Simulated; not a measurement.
# HBr: the cost of one run

Program: an electronic-structure code. Level of theory: DFT PBEsol, scalar-relativistic, plane waves, PAW. These are calculated values, not measurements.

**1. The structure to begin with**

Symmetry: Cmc2_1, No. 36, orthorhombic system. The conventional cell has a = 6.120 Å, b = 5.440 Å, c = 5.614 Å, α = 90.00°, β = 90.00°, γ = 90.00°. H (site symmetry m) is surrounded by 1 Br at 1.38 Å. Br (site symmetry m) has 1 H at 1.38 Å as nearest neighbours.

Structure file:

```cif
data_structure
_symmetry_space_group_name_H-M 'P 1'
_symmetry_Int_Tables_number 1
_cell_length_a 4.0941
_cell_length_b 4.0941
_cell_length_c 5.6140
_cell_angle_alpha 90.000
_cell_angle_beta 90.000
_cell_angle_gamma 83.267
_cell_volume 93.45
loop_
_atom_site_label
_atom_site_type_symbol
_atom_site_fract_x
_atom_site_fract_y
_atom_site_fract_z
_atom_site_occupancy
H1 H 0.92500 0.07500 0.17900 1
H2 H 0.07500 0.92500 0.67900 1
Br1 Br 0.75000 0.25000 0.00000 1
Br2 Br 0.25000 0.75000 0.50000 1
```

The structure comes from the Crystallography Open Database.

**2. Self-consistent density**

input.yaml

```yaml
crystal:
  lattice:
    - [3.06, -2.72, 0.0]
    - [3.06, 2.72, 0.0]
    - [0.0, 0.0, 5.614]
  atoms:
    - { symbol: H, position: [0.925, 0.075, 0.179] }
    - { symbol: H, position: [0.075, 0.925, 0.679] }
    - { symbol: Br, position: [0.75, 0.25, 0.0] }
    - { symbol: Br, position: [0.25, 0.75, 0.5] }
basis:
  ecutwfc: 420
  fft_grid_basis: typed
kpoints:
  mp_grid: { grid: [8, 8, 6] }
hamiltonian:
  xc: pbesol
  pseudopotentials: { kind: paw }
scf:
  occupations: { method: gaussian, width: 0.05 }
output:
  forces: true
  stress: true
  eigenvalues: true
  bader: true
  write_density: true
  volumetric_format: npy
  elf: true
```

Run with:

```bash
> dft run input.yaml --threads 1 --pin off --max-ram 2560MiB --backend cpu --events-out ev --progress --plain --runs-dir out
```

Q: Estimate wall time and peak memory on 1 thread of Arm Neoverse N1, shared host.

About 91 s, with a peak of 0.39 GiB.
